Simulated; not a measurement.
# FeBi2: one candidate structure, part 2 of 3

Aim: relax FeBi2 from this start, beta-cristobalite type (Fd-3m, No. 227), and see where it ends.

DFT PBE, scalar-relativistic, plane waves, PAW. The steps go on from the part before.

### 3 A loose first relaxation

input.yaml reads:

```yaml
crystal:
  lattice:
    - [0.0, 4.6034785858, 4.6034785858]
    - [4.6034785858, 0.0, 4.6034785858]
    - [4.6034785858, 4.6034785858, 0.0]
  atoms:
    - { symbol: Fe, position: [0.5, 0.5, 0.5] }
    - { symbol: Fe, position: [0.75, 0.75, 0.75] }
    - { symbol: Bi, position: [0.625, 0.625, 0.625] }
    - { symbol: Bi, position: [0.125, 0.625, 0.625] }
    - { symbol: Bi, position: [0.625, 0.625, 0.125] }
    - { symbol: Bi, position: [0.625, 0.125, 0.625] }
basis:
  ecutwfc: 420
kpoints:
  mp_grid: { grid: [4, 4, 4] }
hamiltonian:
  xc: pbe
scf:
  occupations: { method: gaussian, width: 0.1 }
  lower_state_search: "off"
output:
  forces: true
  stress: true
  eigenvalues: true
relax:
  adjacent_minimum: "off"
  f_tol: 0.04
  max_steps: 70
  cell: { stress_tol: 0.4 }
```

Command:

```
$ dft run input.yaml --threads 1 --pin off --max-ram 2560MiB --backend cpu --events-out ev --progress --plain --runs-dir out
```

The log of the run:

```text
Warning: RAYON_NUM_THREADS=1 ignored (pool sized by the plan → 1); use --threads N
Engine: dft, x86_64-unknown-linux-gnu
Pseudopotentials: kind: paw
Pseudopotential: Fe, paw, valence charge 16, recommended cutoff 420 eV (normal), Fe.paw
Pseudopotential: Bi, paw, valence charge 15, recommended cutoff 420 eV (normal), Bi.paw
Functional definition: PBE
  parameter kappa = 0.804
  parameter beta = 0.06672455060314922
  exchange = pbe_x(kappa = kappa, mu = beta*pi^2/3)
  correlation = pbe_c(beta = beta)
Crystal: 6 atoms, lattice volume = 195.114 Å³
Basis set: ecut = 420 eV, 3839 PW (Γ), exchange–correlation on 90×90×90 points (8 copies of the dense FFT grid, shifted against one another)
Bands: 56, of which v1, the nominal top of the filled ones, is band 46 counted from 1 (45 counted from 0)
Symmetry: 48 space group operations
Space group: Fd-3m (ITA 227), of the structure as read, at distance tolerance 5.8e-5 Å
k-points: 8 of 64
Non-local potential: Fe, projectors of the file, l = 0: 3, l = 1: 2, l = 2: 3, l = 3: 1
Non-local potential: Bi, projectors of the file, l = 0: 2, l = 1: 2, l = 2: 2, l = 3: 2
PAW form: soft (Blöchl's): semilocal exchange-correlation on the pseudo side does not see the compensation charge
PAW one-centre angular grid: Fe, 590 points (default); XC on 64 Gauss nodes
PAW one-centre angular grid: Bi, 590 points (default); XC on 64 Gauss nodes
Initial density: superposition of atomic densities (neutral atoms: chi_scale 0, normalization atom), corrected by the library's trained network
Initial wavefunctions: pseudopotential atomic-orbital guess
Functional: x = pbe(κ = 0.804, μ = 0.2195149727645171), c = pbe(β = 0.06672455060314922)
SCF iter   1: F=—  HF=-58524.988065 eV  |F-HF|=—  |Δ(HF+E_count)|=         —  Δρ=1.77e-2  dr2=6.64e-1  ethr=1.77e-3  ⟨swp⟩=7.8  Hψ=2020  notcnv=0
preconditioner: auto → Resta (q_TF=auto, 2.407 Å⁻¹)  ε∞=2.7  [insulator: Δε(μ)=0.608 eV  Ē_g=17.642 eV  σ=0.100 eV  W_gap=1.00  n_scr=58 (ndim 8)  ℏωp=23.2 eV  f_vac=0.315  D(μ)=0.00/eV (n_scr^D=0)  ε∞_Penn≈2.7]
SCF iter   2: F=—  HF=-58525.199966 eV  |F-HF|=—  |Δ(HF+E_count)|=   2.12e-1  Δρ=3.62e-2  dr2=2.49e0  ethr=7.22e-4  ⟨swp⟩=3.0  Hψ=966  notcnv=0  defer=27  recentre
SCF iter   3: F=—  HF=-58524.943214 eV  |F-HF|=—  |Δ(HF+E_count)|=   2.57e-1  Δρ=7.57e-3  dr2=1.67e-1  ethr=7.22e-4  ⟨swp⟩=3.1  Hψ=667  notcnv=0  defer=27
SCF iter   4: F=—  HF=-58524.950536 eV  |F-HF|=—  |Δ(HF+E_count)|=   7.32e-3  Δρ=2.60e-3  dr2=3.81e-2  ethr=1.82e-4  ⟨swp⟩=2.0  Hψ=594  notcnv=0  defer=28
SCF iter   5: F=—  HF=-58524.974451 eV  |F-HF|=—  |Δ(HF+E_count)|=   2.39e-2  Δρ=5.66e-4  dr2=1.05e-3  ethr=4.15e-5  ⟨swp⟩=2.0  Hψ=608  notcnv=0  defer=28
SCF iter   6: F=—  HF=-58524.977346 eV  |F-HF|=—  |Δ(HF+E_count)|=   2.89e-3  Δρ=2.73e-4  dr2=1.55e-4  ethr=1.14e-6  ⟨swp⟩=2.2  Hψ=601  notcnv=0  defer=28
SCF iter   7: F=—  HF=-58524.977631 eV  |F-HF|=—  |Δ(HF+E_count)|=   2.86e-4  Δρ=4.57e-5  dr2=5.13e-6  ethr=1.68e-7  ⟨swp⟩=2.0  Hψ=554  notcnv=0  defer=28
SCF iter   8: F=—  HF=-58524.977764 eV  |F-HF|=—  |Δ(HF+E_count)|=   1.33e-4  Δρ=6.75e-5  dr2=8.69e-6  ethr=5.58e-9  ⟨swp⟩=2.9  Hψ=679  notcnv=0  defer=28
SCF iter   9: F=—  HF=-58524.977767 eV  |F-HF|=—  |Δ(HF+E_count)|=   2.78e-6  Δρ=1.25e-5  dr2=3.20e-7  ethr=5.58e-9  ⟨swp⟩=2.4  Hψ=553  notcnv=0  defer=28
SCF iter  10: F=-58524.977767 eV  HF=-58524.977767 eV  |F-HF|=3.17e-8  |Δ(HF+E_count)|=   1.24e-7  Δρ=6.00e-6  dr2=6.62e-8  ethr=1.09e-10  ⟨swp⟩=12.1  Hψ=2226  notcnv=0
SCF 1 converged in 10 iterations: F = -58524.977767 eV  dr2 = 6.62e-8
relax step   1: F+E_penalty+E_count = -58524.97776717 eV  Δ(F+E_penalty+E_count) = +0.000e0 eV  max|allowed force component| = 1.619e-17 eV/Å  Δτ_max = 0.0000 Å  P = +63.193 GPa  Ω = 195.114 Å³  (10 SCF iters, dr2 threshold 1.00e-7 eV, accepted)
Crystal: 6 atoms, lattice volume = 225.063 Å³
Basis set: ecut = 420 eV, 4477 PW (Γ), exchange–correlation on 90×90×90 points (8 copies of the dense FFT grid, shifted against one another)
Initial density: handed on by an earlier stage of this run
Initial wavefunctions: those handed on with the density
SCF iter   1: F=—  HF=-58535.596266 eV  |F-HF|=—  |Δ(HF+E_count)|=         —  Δρ=8.27e-2  dr2=1.98e1  ethr=3.10e-3  ⟨swp⟩=7.6  Hψ=2045  notcnv=0
preconditioner: auto → Resta (q_TF=auto, 2.350 Å⁻¹)  ε∞=2.6  [insulator: Δε(μ)=0.830 eV  Ē_g=17.016 eV  σ=0.100 eV  W_gap=1.00  n_scr=58 (ndim 8)  ℏωp=21.6 eV  f_vac=0.377  D(μ)=0.00/eV (n_scr^D=0)  ε∞_Penn≈2.6  vacuum switching on, ρ_ref=2.1e-2 e/Å³]
SCF iter   2: F=—  HF=-58545.842026 eV  |F-HF|=—  |Δ(HF+E_count)|=    1.02e1  Δρ=2.28e-1  dr2=1.04e2  ethr=3.10e-3  ⟨swp⟩=4.0  Hψ=1147  notcnv=0  defer=29  recentre
SCF iter   3: F=—  HF=-58533.854372 eV  |F-HF|=—  |Δ(HF+E_count)|=    1.20e1  Δρ=8.35e-3  dr2=1.20e-1  ethr=3.10e-3  ⟨swp⟩=4.9  Hψ=1191  notcnv=0  defer=27
SCF iter   4: F=—  HF=-58533.835959 eV  |F-HF|=—  |Δ(HF+E_count)|=   1.84e-2  Δρ=4.43e-3  dr2=9.05e-2  ethr=1.30e-4  ⟨swp⟩=2.0  Hψ=677  notcnv=0  defer=27
SCF iter   5: F=—  HF=-58533.825565 eV  |F-HF|=—  |Δ(HF+E_count)|=   1.04e-2  Δρ=7.67e-4  dr2=1.49e-3  ethr=9.84e-5  ⟨swp⟩=2.0  Hψ=503  notcnv=0  defer=27
SCF iter   6: F=—  HF=-58533.826017 eV  |F-HF|=—  |Δ(HF+E_count)|=   4.52e-4  Δρ=3.08e-4  dr2=3.77e-4  ethr=1.62e-6  ⟨swp⟩=2.0  Hψ=565  notcnv=0  defer=27
SCF iter   7: F=—  HF=-58533.826184 eV  |F-HF|=—  |Δ(HF+E_count)|=   1.67e-4  Δρ=1.45e-4  dr2=8.12e-5  ethr=4.10e-7  ⟨swp⟩=1.6  Hψ=455  notcnv=0  defer=27
SCF iter   8: F=—  HF=-58533.826176 eV  |F-HF|=—  |Δ(HF+E_count)|=   8.42e-6  Δρ=4.82e-5  dr2=1.04e-5  ethr=8.82e-8  ⟨swp⟩=1.0  Hψ=421  notcnv=0  defer=27
SCF iter   9: F=—  HF=-58533.826175 eV  |F-HF|=—  |Δ(HF+E_count)|=   9.14e-7  Δρ=3.76e-5  dr2=4.67e-6  ethr=1.13e-8  ⟨swp⟩=1.2  Hψ=423  notcnv=0  defer=27
SCF iter  10: F=-58533.826174 eV  HF=-58533.826174 eV  |F-HF|=3.18e-8  |Δ(HF+E_count)|=   4.62e-7  Δρ=4.02e-6  dr2=3.10e-8  ethr=6.52e-10  ⟨swp⟩=10.9  Hψ=2245  notcnv=0
SCF 2 converged in 10 iterations: F = -58533.826174 eV  dr2 = 3.10e-8
relax step   2: F+E_penalty+E_count = -58533.82617417 eV  Δ(F+E_penalty+E_count) = -8.848e0 eV  max|allowed force component| = 6.399e-17 eV/Å  Δτ_max = 0.0000 Å  P = +34.408 GPa  Ω = 225.063 Å³  energy of the carried Pulay correction = -1.597e-2 eV  (10 SCF iters, dr2 threshold 6.00e-7 eV, accepted)
Crystal: 6 atoms, lattice volume = 257.930 Å³
Basis set: ecut = 420 eV, 5029 PW (Γ), exchange–correlation on 90×90×90 points (8 copies of the dense FFT grid, shifted against one another)
SCF iter   1: F=—  HF=-58540.140244 eV  |F-HF|=—  |Δ(HF+E_count)|=         —  Δρ=6.70e-2  dr2=1.59e1  ethr=3.10e-3  ⟨swp⟩=7.5  Hψ=1940  notcnv=0
preconditioner: auto → Resta (q_TF=auto, 2.298 Å⁻¹)  ε∞=2.5  [insulator: Δε(μ)=0.809 eV  Ē_g=16.542 eV  σ=0.100 eV  W_gap=1.00  n_scr=58 (ndim 8)  ℏωp=20.2 eV  f_vac=0.396  D(μ)=0.00/eV (n_scr^D=0)  ε∞_Penn≈2.5  vacuum switching on, ρ_ref=2.0e-2 e/Å³]
SCF iter   2: F=—  HF=-58551.263190 eV  |F-HF|=—  |Δ(HF+E_count)|=    1.11e1  Δρ=2.24e-1  dr2=1.20e2  ethr=3.10e-3  ⟨swp⟩=4.0  Hψ=1148  notcnv=0  defer=28  recentre
SCF iter   3: F=—  HF=-58538.892490 eV  |F-HF|=—  |Δ(HF+E_count)|=    1.24e1  Δρ=9.68e-3  dr2=1.77e-1  ethr=3.10e-3  ⟨swp⟩=4.9  Hψ=1187  notcnv=0  defer=27
SCF iter   4: F=—  HF=-58538.870843 eV  |F-HF|=—  |Δ(HF+E_count)|=   2.16e-2  Δρ=4.87e-3  dr2=1.27e-1  ethr=1.93e-4  ⟨swp⟩=2.0  Hψ=679  notcnv=0  defer=27
SCF iter   5: F=—  HF=-58538.856739 eV  |F-HF|=—  |Δ(HF+E_count)|=   1.41e-2  Δρ=7.72e-4  dr2=4.00e-3  ethr=1.38e-4  ⟨swp⟩=1.5  Hψ=474  notcnv=0  defer=27
SCF iter   6: F=—  HF=-58538.856676 eV  |F-HF|=—  |Δ(HF+E_count)|=   6.34e-5  Δρ=2.50e-4  dr2=1.61e-4  ethr=4.35e-6  ⟨swp⟩=2.0  Hψ=553  notcnv=0  defer=27
SCF iter   7: F=—  HF=-58538.856825 eV  |F-HF|=—  |Δ(HF+E_count)|=   1.50e-4  Δρ=4.34e-5  dr2=9.78e-6  ethr=1.75e-7  ⟨swp⟩=2.0  Hψ=551  notcnv=0  defer=27
SCF iter   8: F=—  HF=-58538.856826 eV  |F-HF|=—  |Δ(HF+E_count)|=   4.46e-7  Δρ=6.56e-5  dr2=1.67e-5  ethr=1.06e-8  ⟨swp⟩=2.1  Hψ=606  notcnv=0  defer=27
SCF iter   9: F=—  HF=-58538.856824 eV  |F-HF|=—  |Δ(HF+E_count)|=   1.27e-6  Δρ=2.51e-5  dr2=2.59e-6  ethr=1.06e-8  ⟨swp⟩=1.0  Hψ=421  notcnv=0  defer=27
SCF iter  10: F=-58538.856824 eV  HF=-58538.856824 eV  |F-HF|=8.59e-10  |Δ(HF+E_count)|=   2.31e-7  Δρ=4.55e-7  dr2=4.43e-10  ethr=6.52e-10  ⟨swp⟩=12.1  Hψ=2077  notcnv=0
SCF 3 converged in 10 iterations: F = -58538.856824 eV  dr2 = 4.43e-10
relax step   3: F+E_penalty+E_count = -58538.85682420 eV  Δ(F+E_penalty+E_count) = -5.031e0 eV  max|allowed force component| = 6.168e-17 eV/Å  Δτ_max = 0.0000 Å  P = +16.390 GPa  Ω = 257.930 Å³  energy of the carried Pulay correction = -3.108e-2 eV  (10 SCF iters, dr2 threshold 6.00e-7 eV, accepted)
[... 14 lines left out ...]
relax step   4: F+E_penalty+E_count = -58541.08580359 eV  Δ(F+E_penalty+E_count) = -2.229e0 eV  max|allowed force component| = 6.284e-17 eV/Å  Δτ_max = 0.0000 Å  P = +3.967 GPa  Ω = 294.813 Å³  energy of the carried Pulay correction = -4.568e-2 eV  (10 SCF iters, dr2 threshold 6.00e-7 eV, accepted)
[... 14 lines left out ...]
relax step   5: F+E_penalty+E_count = -58541.26388382 eV  Δ(F+E_penalty+E_count) = -1.781e-1 eV  max|allowed force component| = 6.052e-17 eV/Å  Δτ_max = 0.0000 Å  P = +0.259 GPa  Ω = 308.895 Å³  energy of the carried Pulay correction = -5.070e-2 eV  (9 SCF iters, dr2 threshold 6.00e-7 eV, accepted)
[... 13 lines left out ...]
relax step   6: F+E_penalty+E_count = -58542.08105640 eV  Δ(F+E_penalty+E_count) = -8.172e-1 eV  max|allowed force component| = 6.129e-17 eV/Å  Δτ_max = 0.0000 Å  P = +4.222 GPa  Ω = 308.895 Å³  stress off target by 4.22e0 GPa  SCF on the basis re-selected at this cell (its energy is not comparable with the rows above)  (8 SCF iters)
[... 16 lines left out ...]
relax step   7: F+E_penalty+E_count = -58542.41590674 eV  Δ(F+E_penalty+E_count) = -3.349e-1 eV  max|allowed force component| = 6.592e-17 eV/Å  Δτ_max = 0.0000 Å  P = +1.671 GPa  Ω = 327.764 Å³  energy of the carried Pulay correction = -4.143e-3 eV  (10 SCF iters, dr2 threshold 6.00e-7 eV, accepted)
[... 15 lines left out ...]
relax step   8: F+E_penalty+E_count = -58542.49142740 eV  Δ(F+E_penalty+E_count) = -7.552e-2 eV  max|allowed force component| = 7.440e-17 eV/Å  Δτ_max = 0.0000 Å  P = +0.258 GPa  Ω = 341.419 Å³  energy of the carried Pulay correction = -8.885e-3 eV  (10 SCF iters, dr2 threshold 6.00e-7 eV, accepted)
iter 1 solved again at ethr=1.13e-6 eV; its pass at ethr=3.10e-3 eV (dr2=1.04e-3 eV) is discarded
SCF iter   1: F=—  HF=-58542.447046 eV  |F-HF|=—  |Δ(HF+E_count)|=         —  Δρ=6.71e-4  dr2=3.21e-4  ethr=1.13e-6  ⟨swp⟩=3.0  Hψ=2780  notcnv=0
preconditioner: auto → Resta (q_TF=auto, 2.193 Å⁻¹)  ε∞=2.3  [insulator: Δε(μ)=0.597 eV  Ē_g=15.663 eV  σ=0.100 eV  W_gap=1.00  n_scr=58 (ndim 8)  ℏωp=17.5 eV  f_vac=0.430  D(μ)=0.00/eV (n_scr^D=0)  ε∞_Penn≈2.3  vacuum switching on, ρ_ref=1.8e-2 e/Å³]
SCF iter   2: F=—  HF=-58542.478841 eV  |F-HF|=—  |Δ(HF+E_count)|=   3.18e-2  Δρ=3.65e-4  dr2=1.77e-4  ethr=3.49e-7  ⟨swp⟩=3.0  Hψ=731  notcnv=0
SCF iter   3: F=—  HF=-58542.490047 eV  |F-HF|=—  |Δ(HF+E_count)|=   1.12e-2  Δρ=1.04e-3  dr2=3.78e-3  ethr=1.92e-7  ⟨swp⟩=2.9  Hψ=945  notcnv=0  recentre
SCF iter   4: F=—  HF=-58542.491905 eV  |F-HF|=—  |Δ(HF+E_count)|=   1.86e-3  Δρ=1.71e-4  dr2=2.66e-5  ethr=1.92e-7  ⟨swp⟩=2.0  Hψ=560  notcnv=0
SCF iter   5: F=—  HF=-58542.496477 eV  |F-HF|=—  |Δ(HF+E_count)|=   4.57e-3  Δρ=9.71e-5  dr2=1.49e-5  ethr=2.89e-8  ⟨swp⟩=3.0  Hψ=757  notcnv=0
SCF iter   6: F=—  HF=-58542.497583 eV  |F-HF|=—  |Δ(HF+E_count)|=   1.11e-3  Δρ=1.17e-5  dr2=2.29e-7  ethr=1.62e-8  ⟨swp⟩=3.0  Hψ=758  notcnv=0
SCF iter   7: F=—  HF=-58542.497583 eV  |F-HF|=—  |Δ(HF+E_count)|=   2.04e-7  Δρ=2.41e-6  dr2=8.19e-8  ethr=2.49e-10  ⟨swp⟩=2.9  Hψ=676  notcnv=0
SCF iter   8: F=—  HF=-58542.497583 eV  |F-HF|=—  |Δ(HF+E_count)|=   1.98e-7  Δρ=1.01e-6  dr2=1.36e-8  ethr=8.90e-11  ⟨swp⟩=2.0  Hψ=546  notcnv=0
SCF iter   9: F=-58542.497583 eV  HF=-58542.497583 eV  |F-HF|=3.54e-9  |Δ(HF+E_count)|=   5.98e-8  Δρ=4.85e-7  dr2=1.02e-9  ethr=4.17e-12  ⟨swp⟩=9.0  Hψ=1806  notcnv=0
SCF 9 converged in 9 iterations: F = -58542.497583 eV  dr2 = 1.02e-9
relax step   9: F+E_penalty+E_count = -58542.49758303 eV  Δ(F+E_penalty+E_count) = -6.156e-3 eV  max|allowed force component| = 8.442e-17 eV/Å  Δτ_max = 0.0000 Å  P = +0.244 GPa  Ω = 341.419 Å³  stress off target by 2.44e-1 GPa  SCF on the basis re-selected at this cell (its energy is not comparable with the rows above)  (9 SCF iters)
basis re-selected at this cell: Δ(F+E_penalty+E_count) = -6.156e-3 eV, ΔP = -0.014 GPa vs the last step (what re-selecting the basis moved, of the pressure what is left beyond the Pulay correction that the steps carried, after the strain that the cell walked since its last selection, with what the two solves' SCF thresholds leave and, on support functions, any second-order correction that the steps lacked; it is no measure of the basis error at this ecutwfc). This SCF's stress stands 2.44e-1 GPa from its target on what of the cell is left free (relax.cell.stress_tol is 4.00e-1 GPa) and its largest allowed force component is 8.44e-17 eV/Å (relax.f_tol is 4.00e-2 eV/Å): within both
SCF converged after 9 iterations
Free energy (F): -58542.497583 eV
Harris-Foulkes:  -58542.497583 eV  (|F-HF|=3.54e-9)
Internal energy: -58542.497582 eV  (E = F + TS)
E sigma→0 (E₀):  -58542.497582 eV
Entropy (-TS):   -0.000001 eV (-0.000 meV/atom)
Fermi energy:    3.303138 eV
--- Per-component energies (eV) ---
  E_band       = -1747.114839
  E_kinetic    = 1918.097785
  E_local      = -21284.259083  (includes V_loc(G=0)·N_el)
  E_nonlocal   = 2674.960874
  E_hartree    = 8783.137309
  E_xc         = -834.629810
  E_vxc        = -872.579689  (∫ρ·V_xc dr)
  E_paw        = -45390.328683  (= ΣΔE_a)
  E_vpaw       = -1749.610335  (= ΣTr[D̂ρ^β])
  E_aug_tail   = -0.000108  (compensation charges beyond the density's cutoff)
  E_ewald      = -4409.475865
  E_smearing   = -0.000001  (= −TS)
  E_closure    = -0.000000  (closes the sum)
  Σ components = -58542.497583   (vs F -58542.497583, Δ=0.00e0)
--- Forces (eV/Å), atoms counted from 1 ---
  atom   1  Fe     0.00000000    -0.00000000    -0.00000000
  atom   2  Fe     0.00000000     0.00000000     0.00000000
  atom   3  Bi     0.00000000    -0.00000000     0.00000000
  atom   4  Bi     0.00000000    -0.00000000    -0.00000000
  atom   5  Bi     0.00000000     0.00000000    -0.00000000
  atom   6  Bi     0.00000000     0.00000000     0.00000000
  max |Σ_I F_I| component: 1.39e-17 eV/Å
--- Stress (GPa, compression-positive) ---
        0.243964      -0.000000       0.000000
       -0.000000       0.243964      -0.000000
        0.000000      -0.000000       0.243964
  P = ⅓ Tr σ = 0.2440 GPa (2.440 kbar)
--- Band table (eV; the first three rows and the last of 8) ---
  k-point 0: bands = ["-83.5269", "-83.5265", "-49.6480", "-49.6480", "-49.6480", "-49.6448", "-49.6448", "-49.6448", "-19.7862", "-19.7862", "-19.7862", "-19.7839", "-19.7839", "-19.7745", "-19.7745", "-19.7745", "-19.7651", "-19.7182", "-19.7182", "-19.7182", "-19.6596", "-19.6596", "-19.6514", "-19.6514", "-19.6514", "-19.6064", "-19.6064", "-19.6064", "-8.4880", "-7.3244", "-7.3244", "-7.3244", "-1.7034", "0.5220", "0.5220", "0.6973", "0.6973", "0.6973", "0.8638", "0.8638", "0.8638", "2.0881", "2.0881", "2.3892", "2.3892", "2.3892", "3.8430", "3.8430", "4.4402", "4.4402", "4.4402", "5.6966", "6.1219", "6.1219", "6.1219", "7.4846"]
  k-point 1: bands = ["-83.5268", "-83.5265", "-49.6480", "-49.6480", "-49.6476", "-49.6451", "-49.6448", "-49.6448", "-19.7861", "-19.7852", "-19.7852", "-19.7830", "-19.7830", "-19.7758", "-19.7758", "-19.7745", "-19.7602", "-19.7230", "-19.7181", "-19.7181", "-19.6577", "-19.6577", "-19.6515", "-19.6473", "-19.6473", "-19.6132", "-19.6132", "-19.6064", "-8.3924", "-7.4889", "-7.3277", "-7.3277", "-1.3910", "0.5595", "0.5599", "0.5599", "0.7960", "0.7960", "0.7960", "0.9268", "0.9268", "2.0178", "2.0178", "2.3020", "2.3020", "2.5944", "3.8240", "3.8240", "4.1980", "4.1980", "4.4485", "4.7968", "5.9174", "5.9174", "6.1511", "7.2337"]
  k-point 2: bands = ["-83.5268", "-83.5266", "-49.6479", "-49.6479", "-49.6471", "-49.6457", "-49.6448", "-49.6448", "-19.7860", "-19.7847", "-19.7847", "-19.7806", "-19.7806", "-19.7781", "-19.7781", "-19.7745", "-19.7533", "-19.7298", "-19.7181", "-19.7181", "-19.6569", "-19.6569", "-19.6516", "-19.6373", "-19.6373", "-19.6247", "-19.6247", "-19.6064", "-8.2510", "-7.6957", "-7.3309", "-7.3309", "-0.9993", "0.3373", "0.5687", "0.5687", "0.7428", "0.8276", "0.8276", "1.2042", "1.2042", "1.8039", "1.8039", "2.2317", "2.2317", "3.0089", "3.7504", "3.8249", "3.8249", "3.9350", "3.9350", "4.4568", "5.8326", "5.8326", "6.6352", "7.4242"]
  k-point 7: bands = ["-83.5267", "-83.5267", "-49.6479", "-49.6479", "-49.6464", "-49.6464", "-49.6449", "-49.6449", "-19.7849", "-19.7849", "-19.7820", "-19.7820", "-19.7797", "-19.7797", "-19.7767", "-19.7767", "-19.7415", "-19.7415", "-19.7181", "-19.7181", "-19.6551", "-19.6551", "-19.6441", "-19.6441", "-19.6302", "-19.6302", "-19.6189", "-19.6189", "-7.9896", "-7.9896", "-7.3382", "-7.3382", "-0.3036", "-0.3036", "0.6185", "0.6185", "0.8277", "0.8277", "0.9741", "0.9741", "1.5058", "1.5058", "1.8967", "1.8967", "2.7637", "2.7637", "3.6154", "3.6154", "4.0074", "4.0074", "4.3032", "4.3032", "5.0318", "5.0318", "7.7053", "7.7053"]
--- Relaxed structure (7 steps of the walk, 7 accepted, 2 SCFs on fresh bases) ---
  F+E_penalty+E_count = -58542.49758303 eV   max|allowed force component| = 8.442e-17 eV/Å   (the final SCF, on the basis selected at the relaxed cell)
  cell:  # Å, volume = 341.4189 Å³
    - [2.531762491016681e-33, 5.547353790291043, 5.547353790291043]
    - [5.547353790291043, 1.3789355442306846e-33, 5.547353790291043]
    - [5.547353790291043, 5.547353790291043, -8.27997955345533e-35]
  atoms:
    - { symbol: Fe, position: [0.5, 0.5, 0.5] }
    - { symbol: Fe, position: [0.7499999999999999, 0.7499999999999999, 0.7499999999999999] }
    - { symbol: Bi, position: [0.625, 0.625, 0.625] }
    - { symbol: Bi, position: [0.12499999999999989, 0.625, 0.625] }
    - { symbol: Bi, position: [0.625, 0.625, 0.12499999999999989] }
    - { symbol: Bi, position: [0.625, 0.12499999999999989, 0.625] }
```

Wall time 80 s (1 thread of Intel Xeon Platinum 8259CL at 2.50GHz (Skylake/Cascade Lake), shared host); peak memory 0.67 GiB.

Relaxation path:

| step | energy from step 1 (eV/cell) | largest force component (eV/Å) | pressure (GPa) | volume (Å³) |
| --- | --- | --- | --- | --- |
| 1 | 0.0000 | 0.0000 | 63.19 | 195.11 |
| 2 | -8.8484 | 0.0000 | 34.41 | 225.06 |
| 3 | -13.8791 | 0.0000 | 16.39 | 257.93 |
| 4 | -16.1080 | 0.0000 | 3.97 | 294.81 |
| 5 | -16.2861 | 0.0000 | 0.26 | 308.90 |
| 6 | -17.1033 | 0.0000 | 4.22 | 308.90 |
| 7 | -17.4381 | 0.0000 | 1.67 | 327.76 |
| 8 | -17.5137 | 0.0000 | 0.26 | 341.42 |
| 9 | -17.5198 | 0.0000 | 0.24 | 341.42 |

Step 1 is the start. Steps 6, 9 each repeat the geometry before them on a plane-wave basis chosen anew, so the energy can jump there without any move.

Lengths and angles in the start's conventional setting:

|  | before | after | change |
| --- | --- | --- | --- |
| a (Å) | 9.207 | 11.095 | +20.5 % |
| b (Å) | 9.207 | 11.095 | +20.5 % |
| c (Å) | 9.207 | 11.095 | +20.5 % |
| volume (Å³/atom) | 32.52 | 56.90 | +75.0 % |
| shortest distance (Å) | 1.993 | 2.402 | +20.5 % |
| space group (0.01 Å) | Fd-3m | Fd-3m | same |

Forces and stress were held to the start's 48 operations: a distortion of lower symmetry was not tested.

(Part 2 of 3 ends here.)
